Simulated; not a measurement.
# TaO+ (triplet): energies up the ladder, part 2 of 2

The task, for TaO+ (triplet): energies up the ladder. Charge +1. Spin multiplicity 3.

Gaussian bases. Earlier steps stand in the parts before.

## Step 8: Single point, wB97M-V/def2-TZVPP

Contents of input.yaml:

```yaml
crystal:
  periodic: [false, false, false]
  atoms:
    - { symbol: O, position_ang: [0.0, 0.0, 0.06979247] }
    - { symbol: Ta, position_ang: [0.0, 0.0, 1.72650753] }
magnetization:
  spin_polarized: true
  initial_magnetization: 2
total_charge: 1
basis:
  gaussian: { orbitals: def2-TZVPP }
hamiltonian:
  xc: { name: wB97M-V }
```

Started as:

```console
$ dft run input.yaml --threads 2 --pin off --max-ram 5120MiB --backend cpu --events-out ev --progress --plain --runs-dir out
```

Standard output:

```text
Warning: RAYON_NUM_THREADS=2 ignored (pool sized by the plan → 2); use --threads N
Engine: dft, x86_64-unknown-linux-gnu
Functional definition: wB97M-V
  parameter omega = 0.3/bohr
  parameter cx = 0.15
  parameter cx01 = 1.007
  parameter cx10 = 0.259
  parameter css00 = 0.443
  parameter css04 = -1.437
  parameter css10 = -4.535
  parameter css20 = -3.390
  parameter css43 = 4.278
  parameter cos00 = 1.000
  parameter cos10 = 1.358
  parameter cos20 = 2.924
  parameter cos21 = -8.812
  parameter cos60 = -1.390
  parameter cos61 = 9.142
  parameter b = 6.0
  parameter c = 0.01
  gx(w, u) = 1 - cx + cx01*u + cx10*w
  gss(w, u) = css00 + css04*u^4 + css10*w + css20*w^2 + css43*w^4*u^3
  gos(w, u) = cos00 + cos10*w + (cos20 + cos21*u)*w^2 + (cos60 + cos61*u)*w^6
  exchange = spin_sum(e_x_unif_sr(omega)*gx(b97_w, b97_u_x)) + cx*exact_x_sr(omega) + exact_x_lr(omega)
  correlation = spin_sum(e_c_pw_mod_same_spin*gss(b97_w, b97_u_same))
      + integral(e_c_pw_mod_opposite_spin*gos(b97_w_opposite, b97_u_opposite)) + vv10(b, c)
497 factors; their error is unknown
106 factors; integrals over basis functions are off by at most 7.0e-5 eV
mean field evaluation 1: about -3561.1554 eV, gradient 8.5e1 eV
mean field evaluation 2: about -3350.6968 eV, gradient 2.0e2 eV
mean field evaluation 4: about -3587.2211 eV, gradient 3.6e0 eV
mean field evaluation 8: about -3587.2821 eV, gradient 1.6e-1 eV
mean field evaluation 16: about -3587.2839 eV, gradient 1.5e-3 eV
mean field evaluation 32: about -3587.2839 eV, gradient 2.7e-6 eV
mean field -3587.28386044 eV, -131.8302503227 hartree, gradient 2.7e-6 eV, S^2 2.008244; 1 other end points of the search recorded, 0 dependent functions left out
reference -3587.28389943 eV, -131.8302517559 hartree; 11, 9 occupied and 76, 78 virtual orbitals, 497 factors
Total energy: -3587.28389943 eV, -131.8302517559 hartree
```

It took 27 s on 2 threads of Intel Xeon at 2.50GHz (Skylake/Cascade Lake), shared host; peak memory 0.33 GiB.

## Step 9: Single point, B2PLYP/def2-TZVPP

Edit input.yaml of step 8 so:

```diff
@@ -12,2 +12,2 @@
 hamiltonian:
-  xc: { name: wB97M-V }
+  xc: { name: B2PLYP }
```

Started as:

```console
$ dft run input.yaml --threads 2 --pin off --max-ram 5120MiB --backend cpu --events-out ev --progress --plain --runs-dir out
```

Standard output:

```text
Warning: RAYON_NUM_THREADS=2 ignored (pool sized by the plan → 2); use --threads N
[... 1 set-up line as earlier in the session ...]
Functional definition: B2PLYP
  parameter a = 0.53
  parameter c = 0.27
  exchange = (1 - a)*b88_x + a*exact_x
  correlation = (1 - c)*lyp_c + c*(mp2_os + mp2_ss)
566 factors; integrals over basis functions are off by at most 8.2e-4 eV
mean field evaluation 1: about -3556.2456 eV, gradient 8.3e1 eV
mean field evaluation 2: about -3556.3761 eV, gradient 8.2e1 eV
mean field evaluation 4: about -3578.8835 eV, gradient 1.9e1 eV
mean field evaluation 8: about -3581.0414 eV, gradient 5.1e-1 eV
mean field evaluation 16: about -3581.0487 eV, gradient 6.0e-3 eV
mean field evaluation 32: about -3517.1956 eV, gradient 4.7e1 eV
mean field -3581.04867494 eV, -131.6011114819 hartree, gradient 2.5e-6 eV, S^2 2.015927; 2 other end points of the search recorded, 0 dependent functions left out
1 core orbitals not correlated: weight in the atoms' cores, before any rotation towards them, 1.000 or more for the frozen orbitals, at most 0.000 for the correlated occupied ones
reference -3581.04878981 eV, -131.6011157033 hartree; 10, 8 occupied and 76, 78 virtual orbitals, 566 factors
second order -19.23633746 eV of doubles, -0.00000000 eV of singles
Total energy: -3586.24260092 eV, -131.7919847413 hartree
```

Wall time 8.5 s (2 threads of Intel Xeon at 2.50GHz (Skylake/Cascade Lake), shared host); peak memory 0.2 GiB.

## Step 10: Single point, LDA/def2-TZVPP

Edit input.yaml of step 9 so:

```diff
@@ -12,2 +12,2 @@
 hamiltonian:
-  xc: { name: B2PLYP }
+  xc: lda
```

Started as:

```console
$ dft run input.yaml --threads 2 --pin off --max-ram 5120MiB --backend cpu --events-out ev --progress --plain --runs-dir out
```

Standard output:

```text
Warning: RAYON_NUM_THREADS=2 ignored (pool sized by the plan → 2); use --threads N
[... 1 set-up line as earlier in the session ...]
Functional definition: SPW92
  exchange = slater_x
  correlation = pw_c
488 factors; their error is unknown
mean field evaluation 1: about -3536.8157 eV, gradient 1.0e2 eV
mean field evaluation 2: about -3167.0140 eV, gradient 2.1e2 eV
mean field evaluation 4: about -3571.7584 eV, gradient 1.4e1 eV
mean field evaluation 8: about -3572.4673 eV, gradient 7.1e-1 eV
mean field evaluation 16: about -3572.4626 eV, gradient 2.4e-5 eV
mean field evaluation 32: about -3572.4616 eV, gradient 1.4e-1 eV
mean field -3572.46257996 eV, -131.2855783116 hartree, gradient 1.8e-5 eV, S^2 2.009150; 5 other end points of the search recorded, 0 dependent functions left out
reference -3572.46261143 eV, -131.2855794681 hartree; 11, 9 occupied and 76, 78 virtual orbitals, 488 factors
Total energy: -3572.46261143 eV, -131.2855794681 hartree
```

Wall time 5.5 s (2 threads of Intel Xeon at 2.50GHz (Skylake/Cascade Lake), shared host); peak memory 0.15 GiB.

## Step 11: Single point, PBE0-D4/def2-SVP

Edit input.yaml of step 10 so:

```diff
@@ -10,4 +10,5 @@
 basis:
-  gaussian: { orbitals: def2-TZVPP }
+  gaussian: { orbitals: def2-SVP }
 hamiltonian:
-  xc: lda
+  xc: pbe0
+  dispersion: d4
```

Started as:

```console
$ dft run input.yaml --threads 2 --pin off --max-ram 5120MiB --backend cpu --events-out ev --progress --plain --runs-dir out
```

Standard output:

```text
Warning: RAYON_NUM_THREADS=2 ignored (pool sized by the plan → 2); use --threads N
[... 7 set-up lines as earlier in the session ...]
443 factors; integrals over basis functions are off by at most 8.3e-4 eV
mean field evaluation 1: about -3557.5896 eV, gradient 8.2e1 eV
mean field evaluation 2: about -3280.0822 eV, gradient 2.0e2 eV
mean field evaluation 4: about -3584.6931 eV, gradient 7.1e0 eV
mean field evaluation 8: about -3584.9863 eV, gradient 3.7e-1 eV
mean field evaluation 16: about -3584.9874 eV, gradient 7.8e-5 eV
mean field -3584.98744630 eV, -131.7458586597 hartree, gradient 1.5e-5 eV, S^2 2.015128; 1 other end points of the search recorded, 0 dependent functions left out
reference -3584.98747776 eV, -131.7458598159 hartree; 11, 9 occupied and 35, 37 virtual orbitals, 443 factors
Total energy: -3585.00927694 eV, -131.7466609210 hartree
```

Run time: 3.6 s. Hardware: 2 threads of Intel Xeon at 2.50GHz (Skylake/Cascade Lake), shared host; peak memory 0.12 GiB.

## Step 12: Single point, PBE-D4/def2-SVP

Edit input.yaml of step 11 so:

```diff
@@ -12,3 +12,3 @@
 hamiltonian:
-  xc: pbe0
+  xc: pbe
   dispersion: d4
```

Started as:

```console
$ dft run input.yaml --threads 2 --pin off --max-ram 5120MiB --backend cpu --events-out ev --progress --plain --runs-dir out
```

Standard output:

```text
Warning: RAYON_NUM_THREADS=2 ignored (pool sized by the plan → 2); use --threads N
[... 6 set-up lines as earlier in the session ...]
447 factors; their error is unknown
mean field evaluation 1: about -3554.3492 eV, gradient 8.8e1 eV
mean field evaluation 2: about -3227.8152 eV, gradient 2.0e2 eV
mean field evaluation 4: about -3585.6443 eV, gradient 1.2e1 eV
mean field evaluation 8: about -3586.5323 eV, gradient 4.8e-1 eV
mean field evaluation 16: about -3586.5025 eV, gradient 2.0e-4 eV
mean field evaluation 32: about -3586.5025 eV, gradient 1.1e-2 eV
mean field -3586.50251546 eV, -131.8015364243 hartree, gradient 1.1e-5 eV, S^2 2.010763; 3 other end points of the search recorded, 0 dependent functions left out
reference -3586.50255713 eV, -131.8015379557 hartree; 11, 9 occupied and 35, 37 virtual orbitals, 447 factors
Total energy: -3586.52878739 eV, -131.8025019001 hartree
```

It took 4.7 s on 2 threads of Intel Xeon at 2.50GHz (Skylake/Cascade Lake), shared host; peak memory 0.11 GiB.

## Step 13: Geometries side by side

```tsv
level	O1–Ta2 (Å)	rotational constants (MHz)	highest frequency (cm⁻¹)	CPU time
PBE0-D4/def2-TZVPP	1.6567	12529	1107	31 s
```

Constants are for the commonest isotopes at the equilibrium geometry; times are CPU times of the relaxations.

## Step 14: Total energies

```tsv
level	energy (eV)	CPU time
PBE-D4/def2-TZVPP	-3589.2691	12 s
r2SCAN-D4/def2-TZVPP	-3590.2553	31 s
B3LYP-D4/def2-TZVPP	-3590.8302	6 s
wB97M-V/def2-TZVPP	-3587.2839	44 s
B2PLYP/def2-TZVPP	-3586.2426	12 s
LDA/def2-TZVPP	-3572.4626	6.3 s
PBE0-D4/def2-SVP	-3585.0093	4.7 s
PBE-D4/def2-SVP	-3586.5288	6.1 s
```

## Step 15: Results

This closing draws on all 2 parts.

| quantity | value |
| --- | --- |
| O1–Ta2 at PBE0-D4/def2-TZVPP | 1.657 Å |
| frequencies at PBE0-D4/def2-TZVPP | 1107 cm⁻¹ |
| energy at PBE-D4/def2-SVP | -3586.529 eV |

**Reading.** No mode is imaginary, so the geometry is a minimum. These totals serve in differences with atoms or fragments at the same level; alone they don't rank the methods. Heavy atoms carry effective core potentials in def2 sets, and spin-orbit coupling is left out.
